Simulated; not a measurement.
# MnNiB3: one candidate of a structure search, part 2 of 3

Where does this trial cell of MnNiB3 go when cell and atoms are let free?

DFT PBE, scalar-relativistic, plane waves, PAW.

## (4) Full relaxation

The end of the coarse run is made exact in the group found at a tolerance of 0.06 Å and reduced to its primitive cell.

input.yaml reads:

```yaml
crystal:
  lattice:
    - [3.7331702155, 0.0, 0.0]
    - [0.0, 3.7331702155, 0.0]
    - [0.0, 0.0, 3.7331702155]
  atoms:
    - { symbol: Mn, position: [0.0, 0.0, 0.0], spin: -3.98 }
    - { symbol: Ni, position: [0.5, 0.5, 0.5] }
    - { symbol: B, position: [0.0, 0.5, 0.5] }
    - { symbol: B, position: [0.5, 0.0, 0.5] }
    - { symbol: B, position: [0.5, 0.5, 0.0] }
basis:
  ecutwfc: 420
kpoints:
  mp_grid: { grid: [10, 10, 10] }
hamiltonian:
  xc: pbe
scf:
  occupations: { method: gaussian, width: 0.1 }
output:
  forces: true
  stress: true
  eigenvalues: true
  populations: true
magnetization:
  spin_polarized: true
relax:
  adjacent_minimum: "off"
  f_tol: 0.01
  max_steps: 80
  cell: { stress_tol: 0.05 }
```

Run with:

```bash
$ dft run input.yaml --threads 1 --pin off --max-ram 2560MiB --backend cpu --events-out ev --progress --plain --runs-dir out
```

Standard output:

```text
Warning: RAYON_NUM_THREADS=1 ignored (pool sized by the plan → 1); use --threads N
Engine: dft, x86_64-unknown-linux-gnu
Pseudopotentials: kind: paw
Pseudopotential: Mn, paw, valence charge 15, recommended cutoff 420 eV (normal), Mn.paw
Pseudopotential: Ni, paw, valence charge 18, recommended cutoff 420 eV (normal), Ni.paw
Pseudopotential: B, paw, valence charge 3, recommended cutoff 420 eV (normal), B.paw
Functional definition: PBE
  parameter kappa = 0.804
  parameter beta = 0.06672455060314922
  exchange = pbe_x(kappa = kappa, mu = beta*pi^2/3)
  correlation = pbe_c(beta = beta)
Crystal: 5 atoms, lattice volume = 52.028 Å³
Basis set: ecut = 420 eV, 1021 PW (Γ), exchange–correlation on 50×50×50 points (8 copies of the dense FFT grid, shifted against one another)
Bands: 28, of which v1, the nominal top of the filled ones, is band 21 counted from 1 (20 counted from 0)
Symmetry: 48 space group operations
Space group: Pm-3m (ITA 221), of the structure as read, at distance tolerance 3.7e-5 Å
Magnetic group: BNS 221.92 (UNI 1594), of the structure as read, at distance tolerance 3.7e-5 Å
k-points: 56 of 1000
Non-local potential: Mn, projectors of the file, l = 0: 3, l = 1: 2, l = 2: 3, l = 3: 1
Non-local potential: Ni, projectors of the file, l = 0: 3, l = 1: 2, l = 2: 3, l = 3: 1
Non-local potential: B, projectors of the file, l = 0: 2, l = 1: 2, l = 2: 1
PAW form: soft (Blöchl's): semilocal exchange-correlation on the pseudo side does not see the compensation charge
PAW one-centre angular grid: Mn, 590 points (default); XC on 64 Gauss nodes
PAW one-centre angular grid: Ni, 590 points (default); XC on 64 Gauss nodes
PAW one-centre angular grid: B, 110 points (default); XC on 64 Gauss nodes
Initial density: superposition of atomic densities (chi_scale 0.1, normalization cell)
Starting moments: Σ|m| = 3.98 μB on 1 of 5 sites
Initial wavefunctions: pseudopotential atomic-orbital guess
Functional: x = pbe(κ = 0.804, μ = 0.2195149727645171), c = pbe(β = 0.06672455060314922)
SCF iter   1: F=—  HF=-10200.775150 eV  |F-HF|=—  |Δ(HF+E_count)|=         —  Δρ=6.12e-2 (↑5.53e-2 ↓6.12e-2)  dr2=4.65e0  dr2_m=3.56e-2  M=-3.722 μB ∫|m|=4.156 μB  β_m=0.30  ethr=3.10e-3  ⟨swp⟩=5.0  Hψ=11265  notcnv=0
Mixer restart at iter 1: flushing history
preconditioner: auto → Kerker (q_TF=auto, 2.633 Å⁻¹)  [metal: Δε(μ)=0.011 eV  Ē_g=6.977 eV  σ=0.100 eV  W_gap=0.06  n_scr=18 (ndim 8)  ℏωp=26.2 eV  f_vac=0.000  D(μ)=2.58/eV (n_scr^D=26)]
spin=Collinear: Kerker preconditioning applied to the charge; magnetization (m = ρ↑ − ρ↓) channel mixes plain (no charge-response kernel on spin).
SCF iter   2: F=—  HF=-10198.848041 eV  |F-HF|=—  |Δ(HF+E_count)|=    1.93e0  Δρ=2.87e-2 (↑2.87e-2 ↓2.78e-2)  dr2=2.09e0  dr2_m=2.75e-2  M=-3.751 μB ∫|m|=4.178 μB  β_m=0.29  ethr=3.10e-3  ⟨swp⟩=2.1  Hψ=6077  notcnv=0  defer=199
SCF iter   3: F=—  HF=-10199.823413 eV  |F-HF|=—  |Δ(HF+E_count)|=   9.75e-1  Δρ=2.14e-2 (↑1.89e-2 ↓2.14e-2)  dr2=1.16e0  dr2_m=1.97e-2  M=-3.734 μB ∫|m|=4.196 μB  β_m=0.35  ethr=3.10e-3  ⟨swp⟩=2.2  Hψ=4820  notcnv=0  defer=202
SCF iter   4: F=—  HF=-10200.945530 eV  |F-HF|=—  |Δ(HF+E_count)|=    1.12e0  Δρ=1.46e-2 (↑1.46e-2 ↓1.38e-2)  dr2=7.02e-1  dr2_m=3.33e-3  M=-3.703 μB ∫|m|=4.213 μB  β_m=0.55  ethr=2.77e-3  ⟨swp⟩=2.3  Hψ=4646  notcnv=0  defer=211
SCF iter   5: F=—  HF=-10201.360990 eV  |F-HF|=—  |Δ(HF+E_count)|=   4.15e-1  Δρ=5.79e-3 (↑5.79e-3 ↓3.59e-3)  dr2=4.18e-2  dr2_m=2.12e-3  M=-3.672 μB ∫|m|=4.233 μB  β_m=0.60  ethr=1.67e-3  ⟨swp⟩=2.6  Hψ=5496  notcnv=0  defer=201
SCF iter   6: F=—  HF=-10201.367010 eV  |F-HF|=—  |Δ(HF+E_count)|=         —  Δρ=5.91e-3 (↑5.65e-3 ↓5.91e-3)  dr2=2.98e-2  dr2_m=3.72e-3  M=-3.646 μB ∫|m|=4.205 μB  β_m=0.60  ethr=9.94e-5  ⟨swp⟩=2.4  Hψ=5879  notcnv=0  defer=198
Mixer restart at iter 6: flushing history
SCF iter   7: F=—  HF=-10201.384975 eV  |F-HF|=—  |Δ(HF+E_count)|=   1.80e-2  Δρ=3.14e-3 (↑3.14e-3 ↓3.10e-3)  dr2=9.56e-3  dr2_m=8.33e-4  M=-3.647 μB ∫|m|=4.202 μB  β_m=0.54  ethr=7.09e-5  ⟨swp⟩=2.0  Hψ=5803  notcnv=0  defer=198
SCF iter   8: F=—  HF=-10201.380374 eV  |F-HF|=—  |Δ(HF+E_count)|=   4.60e-3  Δρ=3.74e-3 (↑3.47e-3 ↓3.74e-3)  dr2=1.66e-2  dr2_m=5.27e-4  M=-3.643 μB ∫|m|=4.201 μB  β_m=0.53  ethr=2.28e-5  ⟨swp⟩=2.0  Hψ=6084  notcnv=0  defer=200
SCF iter   9: F=—  HF=-10201.381193 eV  |F-HF|=—  |Δ(HF+E_count)|=   8.18e-4  Δρ=8.08e-4 (↑5.40e-4 ↓8.08e-4)  dr2=7.52e-4  dr2_m=3.49e-5  M=-3.642 μB ∫|m|=4.199 μB  β_m=0.56  ethr=2.28e-5  ⟨swp⟩=2.0  Hψ=4853  notcnv=0  defer=200
SCF iter  10: F=—  HF=-10201.381109 eV  |F-HF|=—  |Δ(HF+E_count)|=   8.35e-5  Δρ=3.17e-4 (↑3.17e-4 ↓2.90e-4)  dr2=7.65e-5  dr2_m=1.10e-6  M=-3.643 μB ∫|m|=4.199 μB  β_m=0.66  ethr=1.79e-6  ⟨swp⟩=2.3  Hψ=4645  notcnv=0  defer=199
SCF iter  11: F=—  HF=-10201.381179 eV  |F-HF|=—  |Δ(HF+E_count)|=   7.01e-5  Δρ=1.72e-4 (↑1.67e-4 ↓1.72e-4)  dr2=3.03e-5  dr2_m=2.00e-7  M=-3.643 μB ∫|m|=4.200 μB  β_m=0.76  ethr=1.82e-7  ⟨swp⟩=2.0  Hψ=4200  notcnv=0  defer=199
SCF iter  12: F=—  HF=-10201.381181 eV  |F-HF|=—  |Δ(HF+E_count)|=   1.84e-6  Δρ=3.11e-5 (↑2.67e-5 ↓3.11e-5)  dr2=1.29e-6  dr2_m=1.45e-8  M=-3.643 μB ∫|m|=4.200 μB  β_m=0.88  ethr=7.22e-8  ⟨swp⟩=2.0  Hψ=4312  notcnv=0  defer=199
SCF iter  13: F=—  HF=-10201.381181 eV  |F-HF|=—  |Δ(HF+E_count)|=   2.60e-7  Δρ=7.82e-6 (↑7.82e-6 ↓7.36e-6)  dr2=9.39e-8  dr2_m=6.05e-10  M=-3.643 μB ∫|m|=4.200 μB  β_m=0.94  ethr=3.07e-9  ⟨swp⟩=2.0  Hψ=4254  notcnv=0  defer=199
SCF iter  14: F=-10201.381181 eV  HF=-10201.381181 eV  |F-HF|=7.04e-8  |Δ(HF+E_count)|=   1.91e-8  Δρ=6.82e-6 (↑6.82e-6 ↓6.54e-6)  dr2=7.94e-8  dr2_m=1.75e-10  M=-3.643 μB ∫|m|=4.200 μB  ethr=2.24e-10  ⟨swp⟩=6.9  Hψ=11736  notcnv=0
SCF 1 converged in 14 iterations: F = -10201.381181 eV  dr2 = 7.94e-8
relax step   1: F+E_penalty+E_count = -10201.38118122 eV  Δ(F+E_penalty+E_count) = +0.000e0 eV  max|allowed force component| = 5.456e-29 eV/Å  Δτ_max = 0.0000 Å  P = +0.203 GPa  Ω = 52.028 Å³  (14 SCF iters, dr2 threshold 1.00e-7 eV, accepted)
Crystal: 5 atoms, lattice volume = 52.063 Å³
Initial density: handed on by an earlier stage of this run
Starting moments: Σ|m| = 3.98 μB on 1 of 5 sites; this step starts from the density that it was given
Initial wavefunctions: those handed on with the density
iter 1 solved again at ethr=4.99e-8 eV; its pass at ethr=3.10e-3 eV (dr2=2.09e-5 eV) is discarded
SCF iter   1: F=—  HF=-10201.381176 eV  |F-HF|=—  |Δ(HF+E_count)|=         —  Δρ=1.24e-4 (↑1.04e-4 ↓1.24e-4)  dr2=1.56e-5  dr2_m=1.34e-6  M=-3.644 μB ∫|m|=4.201 μB  β_m=0.65  ethr=4.99e-8  ⟨swp⟩=2.2  Hψ=13406  notcnv=0
preconditioner: auto → none  [metal: Δε(μ)=0.031 eV  Ē_g=7.104 eV  σ=0.100 eV  W_gap=0.17  n_scr=6 (ndim 8)  ℏωp=26.2 eV  f_vac=0.000  D(μ)=1.20/eV (n_scr^D=6)]
SCF iter   2: F=—  HF=-10201.381179 eV  |F-HF|=—  |Δ(HF+E_count)|=   2.62e-6  Δρ=2.27e-4 (↑2.12e-4 ↓2.27e-4)  dr2=6.50e-5  dr2_m=4.34e-8  M=-3.644 μB ∫|m|=4.201 μB  β_m=0.27  ethr=3.72e-8  ⟨swp⟩=2.1  Hψ=5517  notcnv=0  recentre
SCF iter   3: F=—  HF=-10201.381171 eV  |F-HF|=—  |Δ(HF+E_count)|=   7.81e-6  Δρ=2.90e-5 (↑2.90e-5 ↓2.54e-5)  dr2=1.55e-7  dr2_m=2.98e-7  M=-3.644 μB ∫|m|=4.201 μB  β_m=0.41  ethr=3.72e-8  ⟨swp⟩=2.0  Hψ=5497  notcnv=0
SCF iter   4: F=—  HF=-10201.381173 eV  |F-HF|=—  |Δ(HF+E_count)|=   2.37e-6  Δρ=2.38e-5 (↑1.56e-5 ↓2.38e-5)  dr2=1.31e-7  dr2_m=1.50e-7  M=-3.644 μB ∫|m|=4.201 μB  β_m=0.47  ethr=3.68e-10  ⟨swp⟩=2.0  Hψ=5379  notcnv=0
SCF iter   5: F=—  HF=-10201.381175 eV  |F-HF|=—  |Δ(HF+E_count)|=   1.48e-6  Δρ=1.17e-5 (↑1.17e-5 ↓1.10e-5)  dr2=1.80e-7  dr2_m=1.43e-8  M=-3.644 μB ∫|m|=4.202 μB  β_m=0.63  ethr=3.11e-10  ⟨swp⟩=2.0  Hψ=5273  notcnv=0
SCF iter   6: F=—  HF=-10201.381175 eV  |F-HF|=—  |Δ(HF+E_count)|=   5.46e-7  Δρ=3.63e-6 (↑3.63e-6 ↓3.09e-6)  dr2=1.34e-8  dr2_m=1.15e-9  M=-3.644 μB ∫|m|=4.202 μB  β_m=0.75  ethr=3.11e-10  ⟨swp⟩=2.2  Hψ=5003  notcnv=0
SCF iter   7: F=-10201.381175 eV  HF=-10201.381175 eV  |F-HF|=1.95e-8  |Δ(HF+E_count)|=   1.50e-8  Δρ=4.17e-6 (↑3.27e-6 ↓4.17e-6)  dr2=2.14e-8  dr2_m=1.08e-10  M=-3.644 μB ∫|m|=4.202 μB  ethr=3.20e-11  ⟨swp⟩=1.9  Hψ=9800  notcnv=0
SCF 2 converged in 7 iterations: F = -10201.381175 eV  dr2 = 2.14e-8
relax step   2: F+E_penalty+E_count = -10201.38117539 eV  Δ(F+E_penalty+E_count) = +5.831e-6 eV  max|allowed force component| = 5.575e-30 eV/Å  Δτ_max = 0.0000 Å  P = +0.099 GPa  Ω = 52.063 Å³  energy of the carried Pulay correction = -3.880e-5 eV  (7 SCF iters, dr2 threshold 1.03e-7 eV, accepted)
Crystal: 5 atoms, lattice volume = 52.096 Å³
iter 1 solved again at ethr=4.31e-8 eV; its pass at ethr=3.10e-3 eV (dr2=1.81e-5 eV) is discarded
SCF iter   1: F=—  HF=-10201.381149 eV  |F-HF|=—  |Δ(HF+E_count)|=         —  Δρ=1.15e-4 (↑9.63e-5 ↓1.15e-4)  dr2=1.34e-5  dr2_m=1.16e-6  M=-3.645 μB ∫|m|=4.203 μB  β_m=0.65  ethr=4.31e-8  ⟨swp⟩=2.2  Hψ=13437  notcnv=0
preconditioner: auto → none  [metal: Δε(μ)=0.030 eV  Ē_g=7.101 eV  σ=0.100 eV  W_gap=0.17  n_scr=6 (ndim 8)  ℏωp=26.2 eV  f_vac=0.000  D(μ)=1.20/eV (n_scr^D=6)]
SCF iter   2: F=—  HF=-10201.381152 eV  |F-HF|=—  |Δ(HF+E_count)|=   2.25e-6  Δρ=2.10e-4 (↑1.97e-4 ↓2.10e-4)  dr2=5.60e-5  dr2_m=3.27e-8  M=-3.645 μB ∫|m|=4.203 μB  β_m=0.27  ethr=3.20e-8  ⟨swp⟩=2.1  Hψ=5517  notcnv=0  recentre
SCF iter   3: F=—  HF=-10201.381145 eV  |F-HF|=—  |Δ(HF+E_count)|=   6.67e-6  Δρ=2.78e-5 (↑2.78e-5 ↓2.43e-5)  dr2=1.47e-7  dr2_m=2.74e-7  M=-3.645 μB ∫|m|=4.203 μB  β_m=0.42  ethr=3.20e-8  ⟨swp⟩=2.0  Hψ=5497  notcnv=0
SCF iter   4: F=—  HF=-10201.381147 eV  |F-HF|=—  |Δ(HF+E_count)|=   2.14e-6  Δρ=2.30e-5 (↑1.46e-5 ↓2.30e-5)  dr2=1.24e-7  dr2_m=1.36e-7  M=-3.645 μB ∫|m|=4.203 μB  β_m=0.48  ethr=3.50e-10  ⟨swp⟩=2.0  Hψ=5379  notcnv=0
SCF iter   5: F=—  HF=-10201.381148 eV  |F-HF|=—  |Δ(HF+E_count)|=   1.25e-6  Δρ=1.10e-5 (↑1.10e-5 ↓1.00e-5)  dr2=1.57e-7  dr2_m=1.17e-8  M=-3.645 μB ∫|m|=4.203 μB  β_m=0.62  ethr=2.94e-10  ⟨swp⟩=2.0  Hψ=5254  notcnv=0
SCF iter   6: F=—  HF=-10201.381149 eV  |F-HF|=—  |Δ(HF+E_count)|=   4.58e-7  Δρ=3.76e-6 (↑3.76e-6 ↓3.30e-6)  dr2=1.60e-8  dr2_m=1.01e-9  M=-3.645 μB ∫|m|=4.203 μB  β_m=0.76  ethr=2.94e-10  ⟨swp⟩=2.0  Hψ=4602  notcnv=0
SCF iter   7: F=—  HF=-10201.381149 eV  |F-HF|=—  |Δ(HF+E_count)|=   1.74e-8  Δρ=4.90e-6 (↑3.99e-6 ↓4.90e-6)  dr2=3.13e-8  dr2_m=1.06e-10  M=-3.645 μB ∫|m|=4.203 μB  β_m=0.88  ethr=3.80e-11  ⟨swp⟩=2.0  Hψ=5437  notcnv=0
SCF iter   8: F=-10201.381149 eV  HF=-10201.381149 eV  |F-HF|=3.09e-9  |Δ(HF+E_count)|=   3.08e-9  Δρ=1.67e-6 (↑1.33e-6 ↓1.67e-6)  dr2=3.30e-9  dr2_m=1.46e-11  M=-3.645 μB ∫|m|=4.203 μB  ethr=3.80e-11  ⟨swp⟩=2.0  Hψ=9059  notcnv=0
SCF 3 converged in 8 iterations: F = -10201.381149 eV  dr2 = 3.30e-9
relax step   3: F+E_penalty+E_count = -10201.38114891 eV  Δ(F+E_penalty+E_count) = +2.648e-5 eV  max|allowed force component| = 1.008e-29 eV/Å  Δτ_max = 0.0000 Å  P = +0.000 GPa  Ω = 52.096 Å³  energy of the carried Pulay correction = -7.551e-5 eV  (8 SCF iters, dr2 threshold 2.44e-8 eV, accepted)
Initial wavefunctions: pseudopotential atomic-orbital guess (no wavefunctions were taken with the density)
iter 1 solved again at ethr=7.32e-8 eV; its pass at ethr=3.10e-3 eV (dr2=3.07e-5 eV) is discarded
SCF iter   1: F=—  HF=-10201.381222 eV  |F-HF|=—  |Δ(HF+E_count)|=         —  Δρ=1.94e-6 (↑1.94e-6 ↓1.77e-6)  dr2=4.51e-9  dr2_m=1.07e-10  M=-3.645 μB ∫|m|=4.203 μB  β_m=0.65  ethr=7.32e-8  ⟨swp⟩=3.0  Hψ=20654  notcnv=0
eigensolver tolerance schedule: the retry pair's looser diagonalisation over-reported the residual by 6804.82 of it (diagonalisation noise at 0.19 of the residual, at the tolerance the schedule requests for it); recorded, not acted on — ethr = c·dr2/N_el stays at c = 1.0e-1
preconditioner: auto → none  [metal: Δε(μ)=0.030 eV  Ē_g=7.100 eV  σ=0.100 eV  W_gap=0.17  n_scr=6 (ndim 8)  ℏωp=26.2 eV  f_vac=0.000  D(μ)=1.20/eV (n_scr^D=6)]
SCF iter   2: F=—  HF=-10201.381212 eV  |F-HF|=—  |Δ(HF+E_count)|=   1.08e-5  Δρ=2.24e-6 (↑1.48e-6 ↓2.24e-6)  dr2=6.23e-9  dr2_m=1.60e-10  M=-3.645 μB ∫|m|=4.203 μB  β_m=0.30  ethr=1.07e-11  ⟨swp⟩=2.7  Hψ=5959  notcnv=0
SCF iter   3: F=—  HF=-10201.381212 eV  |F-HF|=—  |Δ(HF+E_count)|=   1.15e-9  Δρ=9.22e-7 (↑9.22e-7 ↓7.10e-7)  dr2=4.29e-10  dr2_m=2.40e-11  M=-3.645 μB ∫|m|=4.203 μB  β_m=0.34  ethr=1.07e-11  ⟨swp⟩=2.0  Hψ=4565  notcnv=0
SCF iter   4: F=—  HF=-10201.381212 eV  |F-HF|=—  |Δ(HF+E_count)|=  7.66e-10  Δρ=5.63e-7 (↑4.03e-7 ↓5.63e-7)  dr2=2.98e-10  dr2_m=2.49e-11  M=-3.645 μB ∫|m|=4.203 μB  β_m=0.32  ethr=1.02e-12  ⟨swp⟩=2.3  Hψ=4665  notcnv=0
SCF iter   5: F=—  HF=-10201.381212 eV  |F-HF|=—  |Δ(HF+E_count)|=  6.35e-10  Δρ=3.26e-7 (↑2.80e-7 ↓3.26e-7)  dr2=1.20e-10  dr2_m=1.56e-11  M=-3.645 μB ∫|m|=4.203 μB  β_m=0.58  ethr=1.00e-12  ⟨swp⟩=2.0  Hψ=4096  notcnv=0
SCF iter   6: F=—  HF=-10201.381212 eV  |F-HF|=—  |Δ(HF+E_count)|=  7.35e-10  Δρ=2.16e-7 (↑2.11e-7 ↓2.16e-7)  dr2=4.79e-11  dr2_m=1.13e-11  M=-3.645 μB ∫|m|=4.203 μB  β_m=0.78  ethr=1.00e-12  ⟨swp⟩=2.0  Hψ=4377  notcnv=0
SCF iter   7: F=-10201.381212 eV  HF=-10201.381212 eV  |F-HF|=2.18e-11  |Δ(HF+E_count)|=  3.40e-10  Δρ=1.38e-7 (↑1.38e-7 ↓1.27e-7)  dr2=2.01e-11  dr2_m=1.54e-12  M=-3.645 μB ∫|m|=4.203 μB  ethr=1.00e-12  ⟨swp⟩=3.0  Hψ=11688  notcnv=0
SCF 4 converged in 7 iterations: F = -10201.381212 eV  dr2 = 2.01e-11
relax step   4: F+E_penalty+E_count = -10201.38121152 eV  Δ(F+E_penalty+E_count) = -6.262e-5 eV  max|allowed force component| = 1.011e-29 eV/Å  Δτ_max = 0.0000 Å  P = +0.001 GPa  Ω = 52.096 Å³  stress off target by 1.40e-3 GPa  SCF on the basis re-selected at this cell (its energy is not comparable with the rows above)  (7 SCF iters)
basis re-selected at this cell: Δ(F+E_penalty+E_count) = -6.262e-5 eV, ΔP = +0.001 GPa vs the last step (what re-selecting the basis moved, of the pressure what is left beyond the Pulay correction that the steps carried, after the strain that the cell walked since its last selection, with what the two solves' SCF thresholds leave and, on support functions, any second-order correction that the steps lacked; it is no measure of the basis error at this ecutwfc). This SCF's stress stands 1.40e-3 GPa from its target on what of the cell is left free (relax.cell.stress_tol is 5.00e-2 GPa) and its largest allowed force component is 1.01e-29 eV/Å (relax.f_tol is 1.00e-2 eV/Å): within both
SCF converged after 7 iterations
Magnetization: -3.6450 μB (19.1775 up, 22.8225 down)
Absolute magnetization: 4.2088 μB (∫|ρ↑−ρ↓|, with the PAW one-centre terms)
Spin contamination: 0.3045 ħ² per cell (⟨S²⟩ above its minimum at these occupations)
Per-site moments (μB) at R_I (Å): [(-3.6227042698921785, 1.0893726919391007), (0.06927310946951984, 0.770302817709582), (0.0069940055985973125, 0.770302817709582), (0.006994005598597972, 0.770302817709582), (0.0069940055985971165, 0.770302817709582)]
Free energy (F): -10201.381212 eV
Harris-Foulkes:  -10201.381212 eV  (|F-HF|=2.18e-11)
Internal energy: -10201.375209 eV  (E = F + TS)
E sigma→0 (E₀):  -10201.378210 eV
Entropy (-TS):   -0.006002 eV (-1.200 meV/atom)
Fermi energy:    12.644617 eV
--- Per-component energies (eV) ---
  E_band       = -646.240611
  E_kinetic    = 716.643619
  E_local      = -6850.765079  (includes V_loc(G=0)·N_el)
  E_nonlocal   = 912.878051
  E_hartree    = 2881.972565
  E_xc         = -290.527339
  E_vxc        = -363.640312  (∫ρ·V_xc dr)
  E_paw        = -3162.492089  (= ΣΔE_a)
  E_vpaw       = -825.302869  (= ΣTr[D̂ρ^β])
  E_aug_tail   = 0.000436  (compensation charges beyond the density's cutoff)
  E_ewald      = -4409.085374
  E_smearing   = -0.006002  (= −TS)
  E_closure    = 0.000000  (closes the sum)
  Σ components = -10201.381212   (vs F -10201.381212, Δ=0.00e0)
--- Forces (eV/Å), atoms counted from 1 ---
  atom   1  Mn     0.00000000     0.00000000     0.00000000
  atom   2  Ni     0.00000000    -0.00000000     0.00000000
  atom   3  B      0.00000000     0.00000000    -0.00000000
  atom   4  B      0.00000000     0.00000000     0.00000000
  atom   5  B      0.00000000     0.00000000    -0.00000000
  max |Σ_I F_I| component: 1.26e-29 eV/Å
--- Stress (GPa, compression-positive) ---
        0.001397       0.000000      -0.000000
        0.000000       0.001397      -0.000000
       -0.000000      -0.000000       0.001397
  P = ⅓ Tr σ = 0.0014 GPa (0.014 kbar)
--- Band table (eV; the first three rows and the last of 112) ---
  k-point 0 ↑: bands = ["-92.7336", "-64.7173", "-53.1326", "-53.1326", "-53.1326", "-33.5515", "-33.5515", "-33.5515", "0.0362", "5.5498", "5.5498", "8.4668", "8.4668", "8.4668", "8.6338", "8.6338", "8.6338", "11.5020", "11.5020", "13.5291", "13.5291", "13.5291", "14.8356", "14.8356", "14.8356", "15.4637", "15.4637", "15.9720"]
  k-point 1 ↑: bands = ["-92.7336", "-64.7173", "-53.1326", "-53.1326", "-53.1325", "-33.5519", "-33.5514", "-33.5514", "0.1288", "5.4548", "5.5803", "8.1058", "8.3049", "8.3049", "8.6391", "8.7973", "8.7973", "11.4246", "11.7676", "13.4148", "13.4148", "13.5263", "14.6052", "15.0416", "15.0416", "15.4253", "15.6900", "16.3217"]
  k-point 2 ↑: bands = ["-92.7336", "-64.7172", "-53.1326", "-53.1326", "-53.1323", "-33.5532", "-33.5513", "-33.5513", "0.4020", "5.0981", "5.6634", "7.4896", "8.1132", "8.1132", "8.6530", "8.9848", "8.9848", "11.2133", "12.2509", "13.2797", "13.2797", "13.5189", "14.2795", "15.2181", "15.3072", "15.3072", "16.0114", "16.4580"]
  k-point 55 ↓: bands = ["-92.6292", "-68.6595", "-53.0323", "-53.0323", "-53.0323", "-37.4230", "-37.4230", "-37.4230", "5.4432", "5.4432", "5.4432", "5.5595", "6.2021", "6.2021", "6.2021", "7.0267", "7.0267", "10.4238", "10.4238", "11.2762", "11.2762", "11.2762", "11.4535", "11.4535", "11.4535", "13.2956", "18.4060", "18.4060"]
--- Relaxed structure (3 steps of the walk, 3 accepted, 1 SCFs on fresh bases) ---
  F+E_penalty+E_count = -10201.38121152 eV   max|allowed force component| = 1.011e-29 eV/Å   (the final SCF, on the basis selected at the relaxed cell)
  cell:  # Å, volume = 52.0958 Å³
    - [3.734801540410094, -1.3140459516392077e-34, -1.3441386070202583e-34]
    - [-1.233798870623073e-34, 3.734801540410094, 0.0]
    - [-1.364200377274292e-34, 0.0, 3.734801540410094]
  atoms:
    - { symbol: Mn, position: [-6.045663640225881e-38, 4.53424774908608e-38, 2.01522122224614e-38] }
    - { symbol: Ni, position: [0.5, 0.5, 0.5] }
    - { symbol: B, position: [2.3510914315799476e-38, 0.5, 0.5] }
    - { symbol: B, position: [0.5, -1.3434808160513055e-38, 0.5] }
    - { symbol: B, position: [0.5, 0.5, -5.038053052197154e-39] }
--- Löwdin populations: 5 sites ---
  site symbol       q [e]    m [muB]
     0     Mn     14.0110    -3.8060
     1     Ni     17.2031     0.0523
     2      B      3.5463     0.0380
     3      B      3.5463     0.0380
     4      B      3.5463     0.0380
  spilling = 0.003504 (of n_electrons = 42.000000)
```

Wall time 1.7 min (1 thread of Intel Xeon at 2.50GHz (Skylake/Cascade Lake), shared host); peak memory 0.48 GiB.

The steps of the relaxation:

```csv
step,E - E(step 1) (eV/cell),largest force component (eV/Å),pressure (GPa),volume (Å³)
1,0.0000,0.0000,0.20,52.03
2,0.0000,0.0000,0.10,52.06
3,0.0000,0.0000,0.00,52.10
4,0.0000,0.0000,0.00,52.10
```

Step 1 is the start. Step 4 repeats the geometry before it on a plane-wave basis chosen anew for that cell, so its energy need not be comparable with the rows above.

|  | before | after | change |
| --- | --- | --- | --- |
| a (Å) | 3.733 | 3.735 | 0.0 % |
| b (Å) | 3.733 | 3.735 | 0.0 % |
| c (Å) | 3.733 | 3.735 | 0.0 % |
| volume (Å³/atom) | 10.41 | 10.42 | +0.1 % |
| shortest distance (Å) | 1.867 | 1.867 | 0.0 % |
| space group (0.01 Å) | Pm-3m | Pm-3m | same |

Forces and stress were held to the start's 48 operations: a distortion of lower symmetry was not tested.

Per atom:

```tsv
atom	moment in the atom's sphere (μB)	Löwdin electrons
Mn1	-3.62	14.01
Ni2	0.07	17.20
B3	0.01	3.55
B4	0.01	3.55
B5	0.01	3.55
```

(Part 2 of 3 ends here.)
